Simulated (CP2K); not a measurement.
# GFN2-xTB run of CH5ClNSn (SMILES C[NH][SnH][Cl])

What is the vertical electron affinity of CH5ClNSn at GFN2-xTB? 

The results are computed with CP2K 2026.2.

4 further runs of the same task are left out: 1 that didn't finish, 3 set aside as unsound or not needed.

### 1 The molecule

CH5ClNSn has 9 atoms, charge 0, and is taken as a doublet. SMILES: `C[NH][SnH][Cl]`. The shape comes from GFN2-xTB, which is rough for such elements, and wasn't checked as a minimum. This is one conformer, not always the lowest.

Bond lengths: C1–N2 1.425 Å, N2–Sn3 2.168 Å, Sn3–Cl4 2.374 Å, C1–H5 1.088 Å, C1–H6 1.096 Å, C1–H7 1.097 Å, N2–H8 1.013 Å, Sn3–H9 1.926 Å. Some angles: C1–N2–Sn3 129.8°, N2–Sn3–Cl4 96.6°, C1–N2–H8 110.0°, Sn3–N2–H8 116.8°, N2–C1–H5 109.2°, N2–C1–H6 110.0°, N2–C1–H7 112.4°, N2–Sn3–H9 86.1°, Cl4–Sn3–H9 103.4°, H5–C1–H6 108.7°.

### 2 Energy and forces at GFN2-xTB

Input file molecule.inp:

```
&GLOBAL
 PROJECT_NAME molecule
 RUN_TYPE ENERGY_FORCE
 PRINT_LEVEL MEDIUM
&END

&FORCE_EVAL
 METHOD QS
 &DFT
  MULTIPLICITY 2
  UNRESTRICTED_KOHN_SHAM T
  # Quickstep
  &QS
   METHOD XTB
   EPS_DEFAULT 1.0E-10
   &XTB
    GFN_TYPE TBLITE
    &TBLITE
     METHOD GFN2
    &END
    CHECK_ATOMIC_CHARGES F
   &END
  &END
  # no periodic images
  &POISSON
   PERIODIC NONE
   POISSON_SOLVER ANALYTIC
  &END
  # self-consistent field
  &SCF
   SCF_GUESS ATOMIC
   EPS_SCF 1.0E-07
   MAX_SCF 150
   ADDED_MOS 2
   &DIAGONALIZATION
    ALGORITHM STANDARD
   &END
   &MIXING
    METHOD DIRECT_P_MIXING
    ALPHA 0.4
   &END
   &SMEAR ON
    METHOD FERMI_DIRAC
    ELECTRONIC_TEMPERATURE [K] 300
   &END
  &END
  # extra output
  &PRINT
   &MOMENTS
    PERIODIC F
    REFERENCE COM
    MAX_MOMENT 1
   &END
   &MO ON
    ENERGIES T
    OCCUPATION_NUMBERS T
    NDIGITS 6
    &EACH
     QS_SCF 0
    &END
    ADD_LAST NUMERIC
   &END
   &HIRSHFELD OFF
   &END
  &END
 &END
 &SUBSYS
  &CELL
   ABC 16.2 16.8 14.1
   PERIODIC NONE
  &END
  &COORD
   C      7.222380    10.029070     7.235585
   N      6.971560     8.725230     6.717975
   Sn     8.363150     7.219010     6.013785
   Cl    10.179450     7.856890     7.402925
   H      8.253870    10.087490     7.575115
   H      6.561250    10.227840     8.086215
   H      7.036470    10.816440     6.495115
   H      6.020550     8.666050     6.372705
   H      7.375330     5.983560     7.112145
  &END
 &END
 &PRINT
  &FORCES ON
  &END
 &END
&END
```

Launch:

```console
OMP_NUM_THREADS=1 cp2k.psmp -i molecule.inp -o molecule.out
```

Output:

```text
CP2K| version string:                                       CP2K version 2026.2
[...]
 GLOBAL| Method name                                                        CP2K
[...]
 GLOBAL| Run type                                                   ENERGY_FORCE
[...]
                             - Atoms:                                          9
[...]
                             - Spherical basis functions:                     31
[...]
 Number of electrons:                                                         13
[...]
  *** SCF run converged in    42 steps ***
[...]
  Fermi energy:                                                -0.37213170643543
[...]
 TB_DIPOLE| Moment [Debye]         -2.39985147       0.56209722      -1.83316575
 TB_DIPOLE| Derivative [a.u.]       0.00000000       0.00000000       0.00000000
[...]
 ENERGY| Total FORCE_EVAL ( QS ) energy [hartree]            -14.289767755425622
 FORCES| Atomic forces [hartree/bohr]
 FORCES|   Atom     x               y               z               |f|
 FORCES|      1 -4.46401148E-04  1.69541644E-03  1.70973796E-03   2.44885989E-03
 FORCES|      2  5.16359268E-04 -1.28193797E-03 -1.95936345E-03   2.39772746E-03
 FORCES|      3  2.03076646E-03  2.11302092E-03 -2.06060691E-03   3.58259273E-03
 FORCES|      4 -3.69261793E-04 -1.40497268E-04 -9.00345066E-05   4.05215951E-04
 FORCES|      5 -1.54260444E-04  5.04931675E-05 -1.93884479E-04   2.52857738E-04
 FORCES|      6  2.47301389E-04  2.62195230E-05  1.19203499E-04   2.75780555E-04
 FORCES|      7  3.10183692E-04 -5.98793225E-04 -7.37887601E-05   6.78389291E-04
 FORCES|      8 -4.13994242E-04 -4.02156523E-05  2.30000668E-04   4.75298684E-04
 FORCES|      9 -1.72069318E-03 -1.82370593E-03  2.31873598E-03   3.41514639E-03
 FORCES| Sum    -1.85398571E-16  3.20923843E-17  7.37257477E-18
 FORCES| Total atomic force                                       1.88300043E-16
[...]
```

It took 1.2 s on 1 thread of Intel Xeon 6975P-C (Granite Rapids), shared host; peak memory 0.19 GiB.

### 3 The singlet anion

Input file calc.inp:

```
&FORCE_EVAL
  METHOD Quickstep
  &DFT
    CHARGE -1
    # Quickstep
    &QS
      METHOD XTB
      EPS_DEFAULT 1.0E-10
      &XTB
        GFN_TYPE TBLITE
        &TBLITE
          METHOD GFN2
        &END TBLITE
        CHECK_ATOMIC_CHARGES F
      &END XTB
    &END QS
    &POISSON
      PERIODIC NONE
      POISSON_SOLVER ANALYTIC
    &END POISSON
    &SCF
      SCF_GUESS ATOMIC
      EPS_SCF 1.0E-07
      MAX_SCF 150
      ADDED_MOS 8
      &DIAGONALIZATION
        ALGORITHM STANDARD
      &END DIAGONALIZATION
      &MIXING
        METHOD DIRECT_P_MIXING
        ALPHA 0.4
      &END MIXING
    &END SCF
    &PRINT
      &MOMENTS
        PERIODIC F
        REFERENCE COM
        MAX_MOMENT 1
      &END MOMENTS
      &MO ON
        ENERGIES T
        OCCUPATION_NUMBERS T
        NDIGITS 6
        &EACH
          QS_SCF 0
        &END EACH
        ADD_LAST NUMERIC
      &END MO
      &HIRSHFELD OFF
      &END HIRSHFELD
    &END PRINT
  &END DFT
  &SUBSYS
    # vacuum box
    &CELL
      ABC 16.2 16.8 14.1
      PERIODIC NONE
    &END CELL
    &COORD
      C      7.222380    10.029070     7.235585
      N      6.971560     8.725230     6.717975
      Sn     8.363150     7.219010     6.013785
      Cl    10.179450     7.856890     7.402925
      H      8.253870    10.087490     7.575115
      H      6.561250    10.227840     8.086215
      H      7.036470    10.816440     6.495115
      H      6.020550     8.666050     6.372705
      H      7.375330     5.983560     7.112145
    &END COORD
  &END SUBSYS
  # extra output
  &PRINT
    &FORCES ON
    &END FORCES
  &END PRINT
&END FORCE_EVAL

&GLOBAL
  PROJECT_NAME calc
  RUN_TYPE ENERGY_FORCE
  PRINT_LEVEL MEDIUM
&END GLOBAL
```

Launch:

```console
OMP_NUM_THREADS=1 cp2k.psmp -i calc.inp > calc.out 2>&1
```

Output:

```text
CP2K| version string:                                       CP2K version 2026.2
[...]
 GLOBAL| Method name                                                        CP2K
[...]
 GLOBAL| Run type                                                   ENERGY_FORCE
[...]
                             - Atoms:                                          9
[...]
                             - Spherical basis functions:                     31
[...]
 Number of electrons:                                                         26
[...]
  *** SCF run converged in    26 steps ***
[...]
  Fermi energy:                                                -0.02311637116944
[...]
 TB_DIPOLE| Moment [Debye]          0.64256384      -0.94570273      -4.47407823
 TB_DIPOLE| Derivative [a.u.]       0.00000000       0.00000000       0.00000000
[...]
 ENERGY| Total FORCE_EVAL ( QS ) energy [hartree]            -14.548169032706030
 FORCES| Atomic forces [hartree/bohr]
 FORCES|   Atom     x               y               z               |f|
 FORCES|      1 -2.56668891E-03 -5.45336695E-03 -1.00384974E-03   6.11022236E-03
 FORCES|      2  3.60094415E-03 -4.66864077E-03 -2.78855755E-03   6.52219738E-03
 FORCES|      3 -1.71179006E-02  7.12540487E-04 -1.33257561E-02   2.17049767E-02
 FORCES|      4  1.19324372E-02  3.88969884E-03  1.19036105E-02   1.72976518E-02
 FORCES|      5 -5.59462797E-04  1.00573278E-03 -2.90012349E-04   1.18684633E-03
 FORCES|      6 -4.85107351E-04  4.41830510E-03  5.61198747E-03   7.15899103E-03
 FORCES|      7  1.87113349E-03  7.79299662E-03 -3.20251712E-03   8.63064614E-03
 FORCES|      8  1.42143620E-03 -1.61620214E-04  1.17384234E-04   1.43540274E-03
 FORCES|      9  1.90320863E-03 -7.53564590E-03  2.97771064E-03   8.32315582E-03
 FORCES| Sum    -1.84314369E-16  1.85615412E-16  6.89552582E-17
 FORCES| Total atomic force                                       2.70517459E-16
[...]
```

Run time: 1.1 s. Hardware: 1 thread of Intel Xeon 6975P-C (Granite Rapids), shared host; peak memory 0.19 GiB.

### 4 Results

At GFN2-xTB:

| quantity | value |
| --- | --- |
| doublet CH5ClNSn: total energy | -14.28977 Eh |
| doublet CH5ClNSn: dipole moment (from atomic charges alone) | 3.07 D |
| doublet CH5ClNSn: HOMO energy (highest over α and β) | -10.44 eV |
| doublet CH5ClNSn: LUMO energy (lowest over α and β) | -9.82 eV |
| doublet CH5ClNSn: largest force on an atom | 0.184 eV/Å |
| singlet anion: total energy | -14.54817 Eh |
| singlet anion: HOMO energy | -3.98 eV |
| singlet anion: LUMO energy | 0.27 eV |
| singlet anion: HOMO–LUMO gap | 4.24 eV |
| singlet anion: largest force on an atom | 1.116 eV/Å |
| vertical electron affinity (to the singlet anion) | 7.031 eV |

**Reading.** At fixed nuclei the extra electron is bound by 7.03 eV (162 kcal/mol). A minimal valence basis can't be trusted even for the sign of an electron affinity. xTB total energies overstate such differences by several eV unless an empirical shift is taken off; none is applied here. The dipole (doublet CH5ClNSn) comes from point charges on the atoms alone, without atomic dipoles, so it is partial.
